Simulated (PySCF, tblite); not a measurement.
# C33H88Si11: NMR shifts, part 2 of 2

tblite 0.8.0 and PySCF 2.14.0. Atoms count from 0. The steps go on from the part before.

## 3. NMR shifts: GIAO KT3/pcSseg-1

What the job is given:

```
{"job": {"kind": "nmr", "xc": "KT3", "basis": "pcSseg-1", "pop": false}, "charge": 0, "multiplicity": 1}
C     -6.188623     1.045530     0.160609
Si    -5.361529     1.590959    -1.466893
C     -6.592840     2.727750    -2.386017
C     -5.031452     0.066751    -2.577109
Si    -4.430038    -1.547261    -1.741224
C     -5.901355    -2.380113    -0.854463
C     -3.851065    -2.731728    -3.125845
C     -3.013940    -1.160552    -0.520913
Si    -2.041074    -2.612277     0.262071
C     -1.132850    -1.932745     1.800456
C     -3.226833    -3.978515     0.860991
C     -0.839920    -3.287832    -1.058900
Si     0.366264    -4.712231    -0.644680
C     -0.595043    -6.278840    -0.132358
C      1.308828    -5.107720    -2.259695
C      1.543670    -4.164688     0.753598
Si     3.173624    -5.112898     1.055317
C      2.844396    -6.995396     1.068656
C      3.806621    -4.631452     2.792310
C      4.476840    -4.726876    -0.288623
Si     5.400459    -3.049863    -0.247564
C      6.375061    -2.884010    -1.883225
C      6.641369    -3.053608     1.203985
C      4.157882    -1.607949    -0.097115
Si     4.755304     0.188963    -0.352192
C      6.408391     0.494074     0.554077
C      5.012295     0.587111    -2.198633
C      3.466763     1.383422     0.405940
Si     1.828875     1.728743    -0.512064
C      2.121735     2.866002    -2.017280
C      1.040782     0.118123    -1.168578
C      0.595226     2.533663     0.710827
Si     1.177454     4.056774     1.711269
C      2.228491     3.478050     3.203599
C      2.258006     5.220811     0.659329
C     -0.317765     5.022684     2.418207
Si    -1.433933     6.061309     1.265476
C     -0.454787     7.508297     0.490123
C     -2.798958     6.861795     2.339642
C     -2.193201     5.032814    -0.153855
Si    -3.606567     3.800724     0.238733
C     -3.306036     2.854900     1.866203
C     -5.216284     4.814455     0.380751
C     -3.714925     2.521075    -1.181514
H     -5.516626     0.447513     0.765265
H     -7.070342     0.445350    -0.037870
H     -6.498912     1.897440     0.755658
H     -6.167864     3.115784    -3.305954
H     -6.882136     3.576463    -1.777027
H     -7.499268     2.190708    -2.648068
H     -4.299479     0.352960    -3.331085
H     -5.943074    -0.163415    -3.127638
H     -6.831947    -2.183374    -1.377286
H     -6.014388    -2.018071     0.160868
H     -5.775897    -3.456280    -0.805812
H     -2.933405    -2.383640    -3.588646
H     -4.599903    -2.814443    -3.907935
H     -3.670465    -3.730449    -2.741173
H     -3.421077    -0.543039     0.277946
H     -2.292739    -0.529147    -1.037533
H     -1.804793    -1.345646     2.419068
H     -0.743327    -2.735635     2.416688
H     -0.299843    -1.293304     1.529877
H     -2.719479    -4.681025     1.513271
H     -4.062210    -3.562165     1.413880
H     -3.632921    -4.541288     0.028109
H     -0.245627    -2.451379    -1.422581
H     -1.442329    -3.603697    -1.908345
H     -1.481614    -6.413161    -0.743642
H      0.014289    -7.169886    -0.238934
H     -0.916387    -6.226030     0.902037
H      1.898618    -4.259883    -2.593120
H      1.981169    -5.949753    -2.134669
H      0.618340    -5.358073    -3.059651
H      0.974507    -4.184414     1.681597
H      1.795157    -3.120199     0.586820
H      2.027564    -7.245436     1.737932
H      3.717479    -7.551030     1.397352
H      2.579414    -7.357771     0.081053
H      3.855409    -3.554085     2.908447
H      4.798421    -5.026873     2.982438
H      3.148834    -5.013486     3.567155
H      3.984508    -4.812371    -1.254948
H      5.226234    -5.518316    -0.270426
H      5.705947    -2.735528    -2.724558
H      6.964832    -3.772148    -2.087846
H      7.055610    -2.039388    -1.853737
H      7.475401    -2.384613     1.020663
H      7.048931    -4.046784     1.365807
H      6.169162    -2.740733     2.128534
H      3.704806    -1.668823     0.890935
H      3.351568    -1.793140    -0.803855
H      6.676724     1.545985     0.536517
H      7.220673    -0.056908     0.093032
H      6.355151     0.188269     1.593411
H      5.171459     1.650431    -2.346788
H      5.874007     0.066651    -2.601987
H      4.148980     0.299717    -2.788784
H      3.215797     1.010278     1.397670
H      3.952801     2.344095     0.570029
H      2.874644     3.618095    -1.811891
H      1.210610     3.382503    -2.302746
H      2.457338     2.297319    -2.877979
H      0.053886     0.304743    -1.581154
H      1.643889    -0.326155    -1.953487
H      0.931051    -0.619136    -0.381294
H      0.283721     1.768452     1.421260
H     -0.304265     2.803221     0.161158
H      2.437834     4.301300     3.880060
H      3.181637     3.068449     2.887502
H      1.717807     2.710383     3.776280
H      1.808165     5.402637    -0.309528
H      3.244173     4.800729     0.491181
H      2.388791     6.181069     1.146952
H      0.064928     5.695048     3.186586
H     -0.950818     4.310508     2.943650
H      0.166081     7.177326    -0.334366
H     -1.126494     8.270167     0.106219
H      0.194379     7.984797     1.217216
H     -3.488972     7.440397     1.733673
H     -2.372572     7.536028     3.076444
H     -3.377157     6.117434     2.876442
H     -1.382215     4.496556    -0.642652
H     -2.572533     5.728517    -0.902189
H     -2.364675     2.316586     1.841852
H     -4.094120     2.131440     2.046162
H     -3.279253     3.528203     2.716258
H     -5.443632     5.316324    -0.554277
H     -6.065069     4.187522     0.631322
H     -5.132480     5.576679     1.147460
H     -3.452801     3.018239    -2.114789
H     -2.934063     1.781478    -1.014196
```

With the program's defaults for keys left out, this is: GIAO KT3/pcSseg-1 NMR shielding, non-relativistic, gas phase.

The program printed:

```text
start: PBE on a coarse grid of 100158 points
cycle   1  E = -4489.6947236651  dE =  1.760e+00  |g| = 2.437e+00  |ddm| = 1.067e+01
cycle   2  E = -4487.7867109164  dE =  1.908e+00  |g| = 3.525e+00  |ddm| = 5.668e+00
cycle   3  E = -4491.2182626394  dE = -3.432e+00  |g| = 1.375e-01  |ddm| = 3.805e+00
cycle   4  E = -4491.2216535091  dE = -3.391e-03  |g| = 9.696e-02  |ddm| = 3.745e-01
cycle   5  E = -4491.2243258059  dE = -2.672e-03  |g| = 2.160e-02  |ddm| = 1.528e-01
cycle   6  E = -4491.2244451722  dE = -1.194e-04  |g| = 4.057e-03  |ddm| = 2.716e-02
final grid: 835694 points
cycle   7  E = -4541.9352829123  dE = -1.514e-01  |g| = 4.017e-01  |ddm| = 1.069e+00
cycle   8  E = -4541.9418794242  dE = -6.597e-03  |g| = 1.878e-01  |ddm| = 3.421e-01
cycle   9  E = -4541.9439238870  dE = -2.044e-03  |g| = 2.423e-02  |ddm| = 1.304e-01
cycle  10  E = -4541.9440893304  dE = -1.654e-04  |g| = 2.989e-03  |ddm| = 3.033e-02
cycle  11  E = -4541.9440894816  dE = -1.512e-07  |g| = 1.831e-03  |ddm| = 6.066e-03
cycle  12  E = -4541.9440896764  dE = -1.948e-07  |g| = 2.669e-04  |ddm| = 2.610e-03
cycle  13  E = -4541.9440851888  dE =  4.488e-06  |g| = 1.168e-04  |ddm| = 4.956e-04
cycle  14  E = -4541.9440904540  dE = -5.265e-06  |g| = 2.655e-05  |ddm| = 1.798e-04
converged SCF energy = -4541.9440904540

GIAO shielding tensors (ppm)
atom      isotropic    diamagn.    paramagn.     s11        s22        s33       span
  0 C      182.576     263.827     -81.251    181.003    181.404    185.319      4.316
  1 Si     362.654     891.939    -529.285    357.595    361.539    368.828     11.233
  2 C      180.883     253.171     -72.288    172.813    179.155    190.680     17.867
  3 C      174.651     269.484     -94.833    165.406    176.383    182.163     16.757
  4 Si     361.642     895.447    -533.805    355.992    360.060    368.875     12.883
  5 C      181.573     258.460     -76.888    175.461    181.670    187.587     12.126
  6 C      180.149     263.976     -83.826    175.352    178.636    186.460     11.108
  7 C      175.315     288.765    -113.451    169.374    172.557    184.012     14.638
  8 Si     361.604     906.261    -544.656    355.900    358.998    369.915     14.015
  9 C      179.895     279.317     -99.422    172.889    180.953    185.842     12.954
 10 C      182.115     266.526     -84.410    176.948    183.820    185.578      8.630
 11 C      175.062     285.676    -110.614    167.718    172.811    184.657     16.938
 12 Si     361.063     899.203    -538.140    353.743    360.605    368.840     15.097
 13 C      182.173     259.565     -77.392    177.993    180.965    187.561      9.568
 14 C      180.574     265.127     -84.552    176.398    178.568    186.757     10.359
 15 C      177.378     285.094    -107.716    173.856    174.208    184.072     10.216
 16 Si     361.645     890.486    -528.841    356.844    359.490    368.601     11.757
 17 C      181.261     253.934     -72.673    175.947    179.820    188.014     12.067
 18 C      181.076     260.712     -79.636    177.282    179.090    186.857      9.576
 19 C      176.825     266.141     -89.316    168.675    177.816    183.984     15.309
 20 Si     360.875     889.469    -528.593    352.235    363.106    367.285     15.050
 21 C      180.864     256.461     -75.597    175.326    179.410    187.855     12.529
 22 C      182.022     254.086     -72.064    176.281    181.528    188.256     11.974
 23 C      176.287     284.304    -108.017    171.694    176.004    181.164      9.470
 24 Si     362.144     897.932    -535.788    356.906    361.840    367.686     10.780
 25 C      180.821     259.715     -78.894    172.593    181.596    188.273     15.679
 26 C      182.776     264.669     -81.892    179.059    183.318    185.952      6.893
 27 C      174.241     282.692    -108.451    166.519    171.955    184.249     17.730
 28 Si     362.522     909.211    -546.689    355.612    360.324    371.630     16.018
 29 C      181.858     270.818     -88.959    177.205    181.210    187.160      9.955
 30 C      177.790     286.618    -108.828    170.824    177.010    185.536     14.712
 31 C      175.386     289.929    -114.543    169.864    174.568    181.726     11.862
 32 Si     361.158     897.520    -536.362    353.860    361.552    368.062     14.203
 33 C      179.771     264.141     -84.370    171.891    178.545    188.878     16.987
 34 C      181.907     264.577     -82.670    178.561    181.600    185.560      6.999
 35 C      176.441     270.899     -94.458    167.611    178.467    183.243     15.632
 36 Si     361.698     886.887    -525.188    355.985    358.041    371.069     15.084
 37 C      180.683     253.489     -72.806    175.760    177.745    188.545     12.785
 38 C      180.533     253.628     -73.095    177.022    177.285    187.293     10.271
 39 C      176.731     275.123     -98.392    170.161    173.186    186.844     16.683
 40 Si     361.938     897.875    -535.937    352.413    365.630    367.772     15.359
 41 C      182.565     274.929     -92.365    180.554    181.451    185.690      5.136
 42 C      182.205     258.394     -76.188    177.200    181.854    187.562     10.362
 43 C      176.386     282.001    -105.615    167.401    173.414    188.342     20.941
 44 H       31.666      50.207     -18.541     29.046     29.804     36.148      7.102
 45 H       31.773      32.480      -0.706     26.657     30.588     38.075     11.418
 46 H       31.645      36.521      -4.876     26.776     30.671     37.490     10.714
 47 H       31.772      33.719      -1.947     28.145     29.442     37.729      9.584
 48 H       31.655      30.192       1.463     25.728     31.755     37.481     11.753
 49 H       31.850      26.729       5.121     26.807     29.532     39.213     12.406
 50 H       31.943      48.012     -16.069     28.930     31.532     35.366      6.436
 51 H       32.101      34.813      -2.712     26.143     31.436     38.724     12.581
 52 H       31.806      30.377       1.428     26.680     29.973     38.764     12.084
 53 H       31.708      40.511      -8.802     29.354     30.594     35.177      5.823
 54 H       31.738      34.921      -3.183     26.576     31.088     37.549     10.973
 55 H       31.706      47.790     -16.084     28.262     30.890     35.968      7.706
 56 H       31.662      33.220      -1.557     26.597     29.372     39.018     12.421
 57 H       31.752      41.322      -9.570     26.999     31.179     37.076     10.077
 58 H       31.955      60.611     -28.656     26.421     30.765     38.679     12.258
 59 H       31.845      66.161     -34.316     25.352     33.279     36.903     11.551
 60 H       31.756      53.186     -21.430     28.391     29.279     37.597      9.207
 61 H       31.753      52.030     -20.277     27.851     29.762     37.646      9.795
 62 H       31.532      63.305     -31.772     26.858     29.885     37.854     10.995
 63 H       31.836      42.264     -10.429     26.794     30.670     38.044     11.250
 64 H       31.759      42.350     -10.590     26.946     30.649     37.684     10.738
 65 H       31.844      41.451      -9.607     28.085     31.124     36.323      8.238
 66 H       31.759      63.904     -32.145     25.665     31.506     38.105     12.440
 67 H       31.951      52.491     -20.540     25.389     31.461     39.001     13.612
 68 H       31.801      36.226      -4.425     26.489     31.068     37.845     11.355
 69 H       31.677      31.838      -0.161     26.149     30.541     38.341     12.192
 70 H       31.869      40.359      -8.490     28.557     30.979     36.071      7.514
 71 H       31.757      48.645     -16.888     29.044     29.897     36.331      7.286
 72 H       31.678      35.453      -3.775     27.295     30.298     37.442     10.147
 73 H       31.735      38.278      -6.543     27.126     29.833     38.247     11.121
 74 H       32.159      54.935     -22.776     27.692     31.874     36.913      9.220
 75 H       31.733      65.099     -33.367     23.863     32.888     38.447     14.585
 76 H       31.839      33.285      -1.446     27.197     30.892     37.427     10.230
 77 H       31.781      24.247       7.534     26.711     29.162     39.471     12.760
 78 H       31.726      32.470      -0.745     27.510     31.560     36.107      8.598
 79 H       31.799      47.483     -15.684     28.575     30.614     36.208      7.633
 80 H       31.783      30.488       1.294     27.007     30.017     38.325     11.318
 81 H       31.800      37.109      -5.309     27.849     29.340     38.212     10.364
 82 H       31.787      44.481     -12.693     27.616     30.683     37.063      9.446
 83 H       32.130      28.395       3.734     26.364     31.217     38.808     12.444
 84 H       31.773      40.268      -8.495     28.599     30.875     35.847      7.248
 85 H       31.697      25.463       6.234     26.836     29.055     39.201     12.366
 86 H       31.750      32.771      -1.021     26.895     31.178     37.179     10.284
 87 H       31.693      29.367       2.327     26.619     30.611     37.851     11.233
 88 H       31.786      26.018       5.767     26.690     30.034     38.634     11.944
 89 H       31.698      39.130      -7.432     29.352     30.554     35.188      5.836
 90 H       32.044      59.463     -27.419     27.357     33.078     35.697      8.340
 91 H       31.877      61.540     -29.663     25.289     33.100     37.242     11.953
 92 H       31.785      34.220      -2.435     26.497     30.312     38.545     12.048
 93 H       31.751      32.812      -1.062     26.737     30.736     37.779     11.042
 94 H       31.696      39.632      -7.936     28.568     30.377     36.143      7.574
 95 H       31.764      38.746      -6.982     26.557     31.005     37.732     11.175
 96 H       31.640      36.351      -4.711     26.155     30.289     38.476     12.321
 97 H       31.785      48.604     -16.819     28.781     30.847     35.727      6.946
 98 H       31.981      58.442     -26.462     27.765     33.090     35.086      7.321
 99 H       31.934      48.354     -16.419     25.431     32.652     37.720     12.289
100 H       31.684      44.167     -12.483     28.056     30.345     36.649      8.593
101 H       31.707      48.946     -17.238     27.531     29.966     37.625     10.093
102 H       31.685      47.070     -15.385     27.351     30.347     37.356     10.005
103 H       31.578      62.303     -30.725     25.891     30.534     38.310     12.419
104 H       31.665      57.798     -26.133     27.761     31.045     36.189      8.428
105 H       31.464      66.643     -35.180     25.469     30.348     38.574     13.105
106 H       31.909      64.567     -32.658     28.002     31.465     36.261      8.259
107 H       31.705      63.650     -31.945     24.285     30.362     40.468     16.183
108 H       31.798      34.927      -3.128     26.675     29.505     39.216     12.541
109 H       31.595      44.111     -12.517     25.815     31.071     37.898     12.082
110 H       31.757      46.600     -14.843     28.806     29.972     36.491      7.686
111 H       31.754      44.747     -12.992     28.943     31.568     34.752      5.809
112 H       31.790      41.911     -10.121     26.519     31.193     37.658     11.139
113 H       31.762      33.902      -2.140     26.393     30.313     38.580     12.188
114 H       32.152      36.120      -3.968     26.293     31.535     38.628     12.335
115 H       31.808      50.598     -18.790     28.870     30.552     36.003      7.132
116 H       31.761      37.645      -5.884     27.355     31.701     36.227      8.872
117 H       31.776      26.090       5.685     27.016     29.281     39.030     12.014
118 H       31.814      28.620       3.193     27.254     29.969     38.218     10.965
119 H       31.772      27.226       4.546     27.169     30.189     37.957     10.788
120 H       31.743      26.086       5.657     27.013     29.151     39.064     12.051
121 H       31.688      36.762      -5.074     27.358     31.961     35.744      8.386
122 H       31.751      57.504     -25.752     26.771     30.797     37.686     10.915
123 H       31.961      39.672      -7.710     27.207     31.784     36.893      9.686
124 H       31.622      60.919     -29.297     26.270     30.457     38.138     11.867
125 H       31.647      49.330     -17.684     27.920     29.097     37.923     10.003
126 H       31.716      44.207     -12.492     27.896     29.824     37.427      9.531
127 H       31.773      32.937      -1.164     27.502     30.436     37.381      9.879
128 H       31.674      34.829      -3.155     26.334     31.279     37.410     11.076
129 H       31.598      32.550      -0.953     25.155     31.154     38.484     13.328
130 H       32.002      50.188     -18.186     28.243     32.037     35.727      7.484
131 H       31.656      65.632     -33.976     24.191     32.328     38.450     14.258
```

Run time: 85 s. Hardware: 8 threads of Arm Neoverse V2, shared host; peak memory 4.5 GiB.

The references, computed at this level on geometries of the same kind, shield at (ppm): 1H TMS 31.76, 13C TMS 184.7, 29Si TMS 361.6. Their shielding less the atom's gives the shift. The references are single molecules in the gas phase. Atoms listed in one row are averaged.

```tsv
atoms	environment	σ (ppm)	δ (ppm)
C3, C7, C11, C15, C19 and 6 more	sp3 CH2 bonded to 2 Si	175.9	8.8
C0, C2, C5, C6, C9 and 17 more	methyl carbon bonded to Si	181.2	3.5
H44, H45, H46, H47, H48 and 61 more	hydrogen on a methyl carbon bonded to Si	31.73	0.03
H50, H51, H58, H59, H66 and 17 more	hydrogen on an sp3 CH2 bonded to 2 Si	31.92	-0.16
Si1, Si4, Si8, Si12, Si16 and 6 more	silicon bonded to 4 C, in a 22-membered ring	361.7	-0.1
```

## 4. Outcome

The summary covers parts 1 to 2.

| quantity | value |
| --- | --- |
| 13C shifts against TMS (KT3/pcSseg-1, means over atoms taken as alike) | 8.8, 3.5 ppm |
| 1H shifts against TMS (KT3/pcSseg-1, means over atoms taken as alike) | 0.03, -0.16 ppm |
| 29Si shifts against TMS (KT3/pcSseg-1, means over atoms taken as alike) | -0.1 ppm |

The values above hold for this geometry and these levels alone.
